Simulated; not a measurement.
# B₂H₃NO with the probe Ag+: a probe moved round a molecule

How does the energy of B₂H₃NO (SMILES B1NBO1) with the probe Ag+ change over two coordinates at once? A grid of runs gives the map.

Program: an electronic-structure code. Level of theory: RKS BHLYP-D4/def2-TZVP. These are calculated values, not measurements.

### Step 1. Starting geometry

SMILES `B1NBO1`, 7 atoms, charge 0, spin multiplicity 1.

Atoms are counted from 1 here; the program's logs count them from 0.

Bond lengths: B1–N2 1.449 Å, B1–B3 1.845 Å, B1–O4 1.420 Å, B1–H5 1.211 Å, N2–B3 1.449 Å, N2–H6 1.017 Å, B3–O4 1.420 Å, B3–H7 1.211 Å. Angles: N2–B1–B3 50.4°, N2–B1–O4 98.4°, N2–B1–H5 133.9°, B3–B1–O4 49.5°, B3–B1–H5 164.1°, O4–B1–H5 127.3°, B1–N2–B3 79.1°, B1–N2–H6 135.1°, B3–N2–H6 135.1°, B1–B3–N2 50.4°, B1–B3–O4 49.5°, B1–B3–H7 164.1°, N2–B3–O4 98.4°, N2–B3–H7 133.9°, O4–B3–H7 127.3°, B1–O4–B3 81.0°.

As a file:

| atom | x (Å) | y (Å) | z (Å) |
| --- | --- | --- | --- |
| B1 | -0.73392 | 0.31603 | -0.54280 |
| N2 | -0.06239 | 0.42864 | 0.73579 |
| B3 | 0.59143 | -0.74095 | 0.18534 |
| O4 | -0.30235 | -0.99152 | -0.88900 |
| H5 | -1.35752 | 1.08946 | -1.23479 |
| H6 | 0.22437 | 1.19977 | 1.33322 |
| H7 | 1.64038 | -1.30144 | 0.41222 |

This geometry comes from a loose relaxation at PBE in a small basis, which is not shown.

### Step 2. Relaxing the molecule

input.yaml

```yaml
crystal:
  periodic: [false, false, false]
  atoms:
    - { symbol: B, position_ang: [-0.733918, 0.316032, -0.542795] }
    - { symbol: "N", position_ang: [-0.06239, 0.428642, 0.735794] }
    - { symbol: B, position_ang: [0.591426, -0.740949, 0.18534] }
    - { symbol: O, position_ang: [-0.302346, -0.991521, -0.889004] }
    - { symbol: H, position_ang: [-1.357522, 1.089461, -1.234789] }
    - { symbol: H, position_ang: [0.224368, 1.199774, 1.333224] }
    - { symbol: H, position_ang: [1.640381, -1.30144, 0.412221] }
basis:
  gaussian: { orbitals: def2-TZVP }
hamiltonian:
  xc: { name: BHLYP }
  dispersion: d4
output:
  forces: true
relax:
  f_tol: 0.003
  max_steps: 120
```

Run with:

```bash
$ dft run input.yaml --threads 1 --pin off --max-ram 2560MiB --backend cpu --events-out ev --progress --plain --runs-dir out
```

The log of the run:

```text
Warning: RAYON_NUM_THREADS=1 ignored (pool sized by the plan → 1); use --threads N
The last accepted step is kept in <dir> (removed where the run ends without a failure and the disk answers)
Engine: dft, aarch64-unknown-linux-gnu
Functional definition: BHLYP
  parameter a = 0.5
  exchange = (1 - a)*b88_x + a*exact_x
  correlation = lyp_c
896 factors; their error is unknown
mean field evaluation 1: about -4934.6219 eV, gradient 5.9e1 eV
mean field evaluation 2: about -4933.6130 eV, gradient 6.3e1 eV
mean field evaluation 4: about -4940.7540 eV, gradient 2.9e0 eV
mean field evaluation 8: about -4940.7955 eV, gradient 3.0e-2 eV
mean field -4940.79547590 eV, -181.5708847479 hartree, gradient 5.6e-5 eV, S^2 0.000000; 0 other end points of the search recorded, 0 dependent functions left out
the calculation of the forces begins
reference -4940.79563549 eV, -181.5708906127 hartree; 14, 14 occupied and 128, 128 virtual orbitals, 896 factors
relax step   1: F+E_penalty+E_count = -4940.90966580 eV  Δ(F+E_penalty+E_count) = +0.000e0 eV  max|allowed force component| = 1.210e0 eV/Å  Δτ_max = 0.0000 Å  (26 SCF iters, accepted)
these checks for a lower state are left out or cut short: starts, cluster_reference, orbital_swaps, neighbouring_geometries, increment
896 factors; their error is unknown
mean field evaluation 16: about -4940.8450 eV, gradient 6.7e-2 eV
mean field -4940.87189468 eV, -181.5736930863 hartree, gradient 8.7e-6 eV, S^2 0.000000; 0 other end points of the search recorded, 0 dependent functions left out
the calculation of the forces begins
reference -4940.87205325 eV, -181.5736989137 hartree; 14, 14 occupied and 128, 128 virtual orbitals, 896 factors
relax step   2: F+E_penalty+E_count = -4940.98627508 eV  Δ(F+E_penalty+E_count) = -7.661e-2 eV  max|allowed force component| = 5.386e-1 eV/Å  Δτ_max = 0.0587 Å  (33 SCF iters, accepted)
these checks for a lower state are left out or cut short: starts, cluster_reference, orbital_swaps, neighbouring_geometries, increment
896 factors; their error is unknown
mean field -4940.87964495 eV, -181.5739779034 hartree, gradient 2.6e-5 eV, S^2 0.000000; 0 other end points of the search recorded, 0 dependent functions left out
the calculation of the forces begins
reference -4940.87980331 eV, -181.5739837229 hartree; 14, 14 occupied and 128, 128 virtual orbitals, 896 factors
relax step   3: F+E_penalty+E_count = -4940.99411277 eV  Δ(F+E_penalty+E_count) = -7.838e-3 eV  max|allowed force component| = 3.502e-1 eV/Å  Δτ_max = 0.0326 Å  (32 SCF iters, accepted)
these checks for a lower state are left out or cut short: starts, cluster_reference, orbital_swaps, neighbouring_geometries, increment
896 factors; their error is unknown
mean field evaluation 32: about -4940.8818 eV, gradient 3.2e-1 eV
mean field -4940.88194226 eV, -181.5740623279 hartree, gradient 2.5e-5 eV, S^2 0.000000; 0 other end points of the search recorded, 0 dependent functions left out
the calculation of the forces begins
reference -4940.88209807 eV, -181.5740680541 hartree; 14, 14 occupied and 128, 128 virtual orbitals, 896 factors
relax step   4: F+E_penalty+E_count = -4940.99622825 eV  Δ(F+E_penalty+E_count) = -2.115e-3 eV  max|allowed force component| = 7.296e-1 eV/Å  Δτ_max = 0.1444 Å  (37 SCF iters, accepted)
these checks for a lower state are left out or cut short: starts, cluster_reference, orbital_swaps, neighbouring_geometries, increment
896 factors; their error is unknown
mean field -4940.88269363 eV, -181.5740899404 hartree, gradient 2.5e-5 eV, S^2 0.000000; 0 other end points of the search recorded, 0 dependent functions left out
the calculation of the forces begins
reference -4940.88284938 eV, -181.5740956642 hartree; 14, 14 occupied and 128, 128 virtual orbitals, 896 factors
relax step   5: F+E_penalty+E_count = -4940.99698211 eV  Δ(F+E_penalty+E_count) = -7.539e-4 eV  max|allowed force component| = 6.866e-1 eV/Å  Δτ_max = 0.0106 Å  (33 SCF iters, accepted)
these checks for a lower state are left out or cut short: starts, cluster_reference, orbital_swaps, neighbouring_geometries, increment
896 factors; their error is unknown
mean field -4940.90188718 eV, -181.5747952903 hartree, gradient 2.6e-5 eV, S^2 0.000000; 0 other end points of the search recorded, 0 dependent functions left out
the calculation of the forces begins
reference -4940.90204244 eV, -181.5748009960 hartree; 14, 14 occupied and 128, 128 virtual orbitals, 896 factors
relax step   6: F+E_penalty+E_count = -4941.01618972 eV  Δ(F+E_penalty+E_count) = -1.921e-2 eV  max|allowed force component| = 7.332e-2 eV/Å  Δτ_max = 0.0429 Å  (32 SCF iters, accepted)
these checks for a lower state are left out or cut short: starts, cluster_reference, orbital_swaps, neighbouring_geometries, increment
896 factors; their error is unknown
mean field -4940.90209532 eV, -181.5748029391 hartree, gradient 2.4e-5 eV, S^2 0.000000; 0 other end points of the search recorded, 0 dependent functions left out
the calculation of the forces begins
reference -4940.90225069 eV, -181.5748086490 hartree; 14, 14 occupied and 128, 128 virtual orbitals, 896 factors
relax step   7: F+E_penalty+E_count = -4941.01636268 eV  Δ(F+E_penalty+E_count) = -1.730e-4 eV  max|allowed force component| = 1.159e-1 eV/Å  Δτ_max = 0.0311 Å  (33 SCF iters, accepted)
these checks for a lower state are left out or cut short: starts, cluster_reference, orbital_swaps, neighbouring_geometries, increment
896 factors; their error is unknown
mean field evaluation 64: about -4940.9025 eV, gradient 2.5e-5 eV
mean field -4940.90250005 eV, -181.5748178127 hartree, gradient 2.5e-5 eV, S^2 0.000000; 0 other end points of the search recorded, 0 dependent functions left out
the calculation of the forces begins
reference -4940.90265535 eV, -181.5748235201 hartree; 14, 14 occupied and 128, 128 virtual orbitals, 896 factors
relax step   8: F+E_penalty+E_count = -4941.01678411 eV  Δ(F+E_penalty+E_count) = -4.214e-4 eV  max|allowed force component| = 7.130e-3 eV/Å  Δτ_max = 0.0055 Å  (35 SCF iters, accepted)
these checks for a lower state are left out or cut short: starts, cluster_reference, orbital_swaps, neighbouring_geometries, increment
896 factors; their error is unknown
mean field -4940.90250262 eV, -181.5748179073 hartree, gradient 2.5e-5 eV, S^2 0.000000; 0 other end points of the search recorded, 0 dependent functions left out
the calculation of the forces begins
reference -4940.90265793 eV, -181.5748236149 hartree; 14, 14 occupied and 128, 128 virtual orbitals, 896 factors
relax step   9: F+E_penalty+E_count = -4941.01678675 eV  Δ(F+E_penalty+E_count) = -2.643e-6 eV  max|allowed force component| = 3.853e-4 eV/Å  Δτ_max = 0.0012 Å  (35 SCF iters, accepted)
896 factors; their error is unknown
mean field -4940.90250262 eV, -181.5748179073 hartree, gradient 2.5e-5 eV, S^2 0.000000; 1 other end points of the search recorded, 0 dependent functions left out
the calculation of the forces begins
reference -4940.90265793 eV, -181.5748236149 hartree; 14, 14 occupied and 128, 128 virtual orbitals, 896 factors
Total energy: -4941.01694206 eV, -181.5790234792 hartree
Atom 0 at    -0.701493     0.352653    -0.576626 Å, force     0.000385    -0.000268     0.000148 eV/Å
Atom 1 at     0.090911     0.524893     0.596483 Å, force    -0.000137    -0.000013     0.000131 eV/Å
Atom 2 at     0.639798    -0.716911     0.160137 Å, force    -0.000294     0.000265    -0.000177 eV/Å
Atom 3 at    -0.146835    -0.864984    -0.988394 Å, force    -0.000051    -0.000035     0.000209 eV/Å
Atom 4 at    -1.557311     0.974657    -1.097658 Å, force    -0.000059     0.000198    -0.000107 eV/Å
Atom 5 at     0.200177     1.172831     1.338194 Å, force    -0.000025    -0.000107    -0.000159 eV/Å
Atom 6 at     1.474752    -1.443141     0.567856 Å, force     0.000180    -0.000040    -0.000045 eV/Å
Dipole moment:     0.053429     0.316449     0.362124 e Å
```

Run time: 72 s. Hardware: 1 thread of Arm Neoverse N1, shared host; peak memory 0.24 GiB.

Relaxation path:

```csv
step,energy from step 1 (eV),largest force component (eV/Å)
1,0.0000,1.2096
2,-0.0766,0.5386
3,-0.0844,0.3502
4,-0.0866,0.7296
5,-0.0873,0.6866
6,-0.1065,0.0733
7,-0.1067,0.1159
8,-0.1071,0.0071
9,-0.1071,0.0004
```

Distances of close pairs at the start and the end, largest changes first:

```csv
bond,before (Å),after (Å),change (Å)
B1–H5,1.211,1.179,-0.031
B3–H7,1.211,1.179,-0.031
N2–H6,1.017,0.991,-0.026
N2–B3,1.449,1.426,-0.022
B1–N2,1.449,1.426,-0.022
B1–B3,1.845,1.867,+0.022
B3–O4,1.420,1.400,-0.020
B1–O4,1.420,1.400,-0.020
```

### Step 3. Reference: Ag+ by itself, as typed

input.yaml

```yaml
crystal:
  periodic: [false, false, false]
  atoms:
    - { symbol: Ag, position_ang: [0.0, 0.0, 0.0] }
total_charge: 1
basis:
  gaussian: { orbitals: def2-TZVP }
hamiltonian:
  xc: { name: BHLYP }
```

Run with:

```bash
$ dft run input.yaml --threads 1 --pin off --max-ram 2560MiB --backend cpu --events-out ev --progress --plain --runs-dir out
```

The log of the run:

```text
Warning: RAYON_NUM_THREADS=1 ignored (pool sized by the plan → 1); use --threads N
Engine: dft, aarch64-unknown-linux-gnu
Functional definition: BHLYP
  parameter a = 0.5
  exchange = (1 - a)*b88_x + a*exact_x
  correlation = lyp_c
439 factors; their error is unknown
mean field evaluation 1: about -3980.7663 eV, gradient 8.3e1 eV
mean field evaluation 2: about -3978.1875 eV, gradient 9.8e1 eV
mean field evaluation 4: about -3989.2752 eV, gradient 2.4e-1 eV
mean field evaluation 8: about -3989.3317 eV, gradient 1.3e-4 eV
mean field -3989.33167499 eV, -146.6052349898 hartree, gradient 2.1e-5 eV, S^2 0.000000; 0 other end points of the search recorded, 0 dependent functions left out
reference -3989.33174707 eV, -146.6052376388 hartree; 9, 9 occupied and 31, 31 virtual orbitals, 439 factors
Total energy: -3989.33174707 eV, -146.6052376388 hartree
```

Run time: 0.96 s. Hardware: 1 thread of Arm Neoverse N1, shared host; peak memory 0.076 GiB.

### Step 4. The grid

The probe is moved over the molecule's main plane (x and y are the axes of that plane, centred on the molecule).

- x of the probe's Ag atom: 11 values from −4.80 to 4.80 Å
- y of the probe's Ag atom: 11 values from −4.80 to 4.80 Å

Nothing else is relaxed (molecule and probe rigid). Energies count from molecule and probe far apart, each relaxed in its own basis (no counterpoise correction). Points are written as (first, second).

The probe Ag+ moves over a plane: the molecule's main plane. The molecule is turned into the frame of its main axes, as the inputs below show.

Below, 2 of the grid's runs; all are launched alike.

### Step 5. Grid point (2.88 Å, −0.96 Å)

input.yaml

```yaml
crystal:
  periodic: [false, false, false]
  atoms:
    - { symbol: B, position_ang: [0.008716, -0.933521, 0.000679] }
    - { symbol: "N", position_ang: [-1.069385, -4.0e-06, -0.000668] }
    - { symbol: B, position_ang: [0.008706, 0.933521, 0.000679] }
    - { symbol: O, position_ang: [1.051963, 4.0e-06, -0.000691] }
    - { symbol: H, position_ang: [0.086374, -2.110275, 0.003198] }
    - { symbol: H, position_ang: [-2.060288, -3.0e-06, 0.001953] }
    - { symbol: H, position_ang: [0.086331, 2.11028, 0.003204] }
    - { symbol: Ag, position_ang: [2.88, -0.96, 0.0] }
total_charge: 1
basis:
  gaussian: { orbitals: def2-TZVP }
hamiltonian:
  xc: { name: BHLYP }
  dispersion: d4
output:
  forces: true
```

Run with:

```bash
$ dft run input.yaml --threads 1 --pin off --max-ram 2560MiB --backend cpu --events-out ev --progress --plain --runs-dir out
```

The log of the run:

```text
Warning: RAYON_NUM_THREADS=1 ignored (pool sized by the plan → 1); use --threads N
Engine: dft, aarch64-unknown-linux-gnu
Functional definition: BHLYP
  parameter a = 0.5
  exchange = (1 - a)*b88_x + a*exact_x
  correlation = lyp_c
1335 factors; their error is unknown
mean field evaluation 1: about -8917.2722 eV, gradient 9.3e1 eV
mean field evaluation 2: about -8912.7034 eV, gradient 1.1e2 eV
mean field evaluation 4: about -8931.2802 eV, gradient 6.1e0 eV
mean field evaluation 8: about -8931.3474 eV, gradient 2.3e-2 eV
mean field evaluation 16: about -8931.4268 eV, gradient 1.2e-4 eV
mean field -8931.42680751 eV, -328.2238812376 hartree, gradient 3.8e-5 eV, S^2 0.000000; 0 other end points of the search recorded, 0 dependent functions left out
the calculation of the forces begins
reference -8931.42698650 eV, -328.2238878152 hartree; 23, 23 occupied and 159, 159 virtual orbitals, 1335 factors
Total energy: -8931.63691324 eV, -328.2316024806 hartree
Atom 0 at     0.008716    -0.933521     0.000679 Å, force    -2.221420    -0.451495     0.000265 eV/Å
Atom 1 at    -1.069385    -0.000004    -0.000668 Å, force     1.735270    -0.287663     0.002419 eV/Å
Atom 2 at     0.008706     0.933521     0.000679 Å, force    -1.569658     1.344705     0.001251 eV/Å
Atom 3 at     1.051963     0.000004    -0.000691 Å, force     0.416129    -0.121172    -0.002644 eV/Å
Atom 4 at     0.086374    -2.110275     0.003198 Å, force     0.194307     0.049374    -0.000305 eV/Å
Atom 5 at    -2.060288    -0.000003     0.001953 Å, force    -0.141568     0.026041    -0.000762 eV/Å
Atom 6 at     0.086331     2.110280     0.003204 Å, force     0.139309    -0.206287    -0.000439 eV/Å
Atom 7 at     2.880000    -0.960000     0.000000 Å, force     1.447632    -0.353503     0.000215 eV/Å
Dipole moment:    -0.046842    -0.136510     0.001192 e Å
```

Run time: 20 s. Hardware: 1 thread of Arm Neoverse N1, shared host; peak memory 0.41 GiB.

On the map this point reads −29.7 kcal/mol.

### Step 6. The run at (4.80 Å, 3.84 Å)

Edit input.yaml of step 5 so:

```diff
@@ -10,3 +10,3 @@
     - { symbol: H, position_ang: [0.086331, 2.11028, 0.003204] }
-    - { symbol: Ag, position_ang: [2.88, -0.96, 0.0] }
+    - { symbol: Ag, position_ang: [4.8, 3.84, 0.0] }
 total_charge: 1
```

Run with:

```bash
$ dft run input.yaml --threads 1 --pin off --max-ram 2560MiB --backend cpu --events-out ev --progress --plain --runs-dir out
```

The log of the run:

```text
Warning: RAYON_NUM_THREADS=1 ignored (pool sized by the plan → 1); use --threads N
Engine: dft, aarch64-unknown-linux-gnu
Functional definition: BHLYP
  parameter a = 0.5
  exchange = (1 - a)*b88_x + a*exact_x
  correlation = lyp_c
1335 factors; their error is unknown
mean field evaluation 1: about -8915.6417 eV, gradient 9.5e1 eV
mean field evaluation 2: about -8877.4530 eV, gradient 1.3e2 eV
mean field evaluation 4: about -8930.0404 eV, gradient 1.1e1 eV
mean field evaluation 8: about -8930.3263 eV, gradient 9.1e-2 eV
mean field evaluation 16: about -8930.4098 eV, gradient 3.6e-5 eV
mean field -8930.40980083 eV, -328.1865069313 hartree, gradient 3.7e-5 eV, S^2 0.000000; 0 other end points of the search recorded, 0 dependent functions left out
the calculation of the forces begins
reference -8930.41000364 eV, -328.1865143846 hartree; 23, 23 occupied and 159, 159 virtual orbitals, 1335 factors
Total energy: -8930.52270965 eV, -328.1906562539 hartree
Atom 0 at     0.008716    -0.933521     0.000679 Å, force    -0.268523    -0.288228     0.000131 eV/Å
Atom 1 at    -1.069385    -0.000004    -0.000668 Å, force     0.291379     0.243325     0.000924 eV/Å
Atom 2 at     0.008706     0.933521     0.000679 Å, force    -0.361692    -0.325017    -0.000379 eV/Å
Atom 3 at     1.051963     0.000004    -0.000691 Å, force     0.362302     0.320814    -0.000111 eV/Å
Atom 4 at     0.086374    -2.110275     0.003198 Å, force     0.020162     0.060885    -0.000184 eV/Å
Atom 5 at    -2.060288    -0.000003     0.001953 Å, force    -0.042818    -0.021912    -0.000265 eV/Å
Atom 6 at     0.086331     2.110280     0.003204 Å, force     0.042975     0.080180    -0.000080 eV/Å
Atom 7 at     4.800000     3.840000     0.000000 Å, force    -0.043784    -0.070047    -0.000036 eV/Å
Dipole moment:     1.215815     1.338695     0.001111 e Å
```

Wall time 17 s (1 thread of Arm Neoverse N1, shared host); peak memory 0.38 GiB.

Energy on the map's scale: −4.0 kcal/mol.

### Step 7. All points together

48 points were computed, 43 more follow by symmetry, and 30 have no value (skipped by design, atoms too close, or no result). Energies in kcal/mol, from molecule and probe far apart, each relaxed in its own basis (no counterpoise correction):

| y of the probe's Ag atom (Å) ↓, x of the probe's Ag atom (Å) → | −4.80 | −3.84 | −2.88 | −1.92 | −0.96 | 0.00 | 0.96 | 1.92 | 2.88 | 3.84 | 4.80 |
| --- | --- | --- | --- | --- | --- | --- | --- | --- | --- | --- | --- |
| 4.80 | 2.0 | 1.6 | 0.7 | −1.4 | −4.4 | −6.6 | −6.5 | −5.0 | −3.8 | −3.2 | −2.7 |
| 3.84 | 2.5 | 1.9 | −0.2 | −5.6 | −12.2 | −11.7 | −14.8 | −11.6 | −7.3 | −5.2 | −4.0 |
| 2.88 | 3.3 | 2.2 | −1.9 | −10.1 | – | – | – | −18.7 | −13.5 | −8.6 | −5.9 |
| 1.92 | 4.1 | 2.5 | −1.0 | 15.5 | – | – | – | −6.0 | −24.0 | −14.4 | −8.4 |
| 0.96 | 5.0 | 5.2 | – | – | – | – | – | – | −29.7 | −21.9 | −11.0 |
| 0.00 | 5.4 | 10.4 | – | – | – | – | – | – | −15.5 | −25.8 | −12.2 |
| −0.96 | 5.0 | 5.2 | – | – | – | – | – | – | −29.7 | −21.9 | −11.0 |
| −1.92 | 4.1 | 2.5 | −1.0 | 15.5 | – | – | – | −6.0 | −24.0 | −14.4 | −8.4 |
| −2.88 | 3.3 | 2.2 | −1.9 | −10.1 | – | – | – | −18.7 | −13.5 | −8.6 | −5.9 |
| −3.84 | 2.5 | 1.9 | −0.2 | −5.6 | −12.2 | −11.7 | −14.8 | −11.6 | −7.3 | −5.2 | −4.0 |
| −4.80 | 2.0 | 1.6 | 0.7 | −1.4 | −4.4 | −6.6 | −6.5 | −5.0 | −3.8 | −3.2 | −2.7 |

The charge on the probe (e) at each point:

```
y of the probe's Ag atom (Å) ↓, x of the probe's Ag atom (Å) →  −4.80  −3.84  −2.88  −1.92  −0.96  0.00  0.96  1.92  2.88  3.84  4.80
                                                          4.80   1.00   1.00   0.99   0.98   0.96  0.95  0.96  0.98  0.99  1.00  1.00
                                                          3.84   1.00   1.00   0.98   0.94   0.83  0.79  0.82  0.92  0.98  0.99  1.00
                                                          2.88   1.00   0.99   0.96   0.83      –     –     –  0.81  0.95  0.99  1.00
                                                          1.92   0.99   0.97   0.87   0.74      –     –     –  0.82  0.90  0.97  0.99
                                                          0.96   0.99   0.91      –      –      –     –     –     –  0.92  0.94  0.99
                                                          0.00   0.98   0.88      –      –      –     –     –     –  0.95  0.93  0.98
                                                         −0.96   0.99   0.91      –      –      –     –     –     –  0.92  0.94  0.99
                                                         −1.92   0.99   0.97   0.87   0.74      –     –     –  0.82  0.90  0.97  0.99
                                                         −2.88   1.00   0.99   0.96   0.83      –     –     –  0.81  0.95  0.99  1.00
                                                         −3.84   1.00   1.00   0.98   0.94   0.83  0.79  0.82  0.92  0.98  0.99  1.00
                                                         −4.80   1.00   1.00   0.99   0.98   0.96  0.95  0.96  0.98  0.99  1.00  1.00
```

### Step 8. Outcome

| quantity | value |
| --- | --- |
| lowest point | (2.88 Å, −0.96 Å) [nearest 1 O at 2.06 Å], −29.7 kcal/mol |
| highest computed point (blank points may lie higher) | (−1.92 Å, −1.92 Å), 45.2 kcal/mol above the lowest |
| charge on the probe (e) | 0.74 at (−1.92 Å, −1.92 Å) to 1.00 at (−4.80 Å, −4.80 Å); 0.92 at the lowest point |
| time for the whole task | 17 min on 1 thread, shared host |

The lowest computed point is at (2.88 Å, −0.96 Å) [nearest 1 O at 2.06 Å], −29.7 kcal/mol from molecule and probe far apart, each relaxed in its own basis (no counterpoise correction). The grid is coarse, so the lowest point of the scanned range may lie between grid points; coordinates that were held can hide deeper minima. The highest computed point, (−1.92 Å, 1.92 Å) [nearest 2 H at 1.97 Å], lies 45.2 kcal/mol above the lowest. Between some neighbouring points the energy changes steeply, from close contacts of the rigid frames or a change of state; the map doesn't tell which. No counterpoise correction was made, so wells between separate parts tend to come out somewhat too deep.
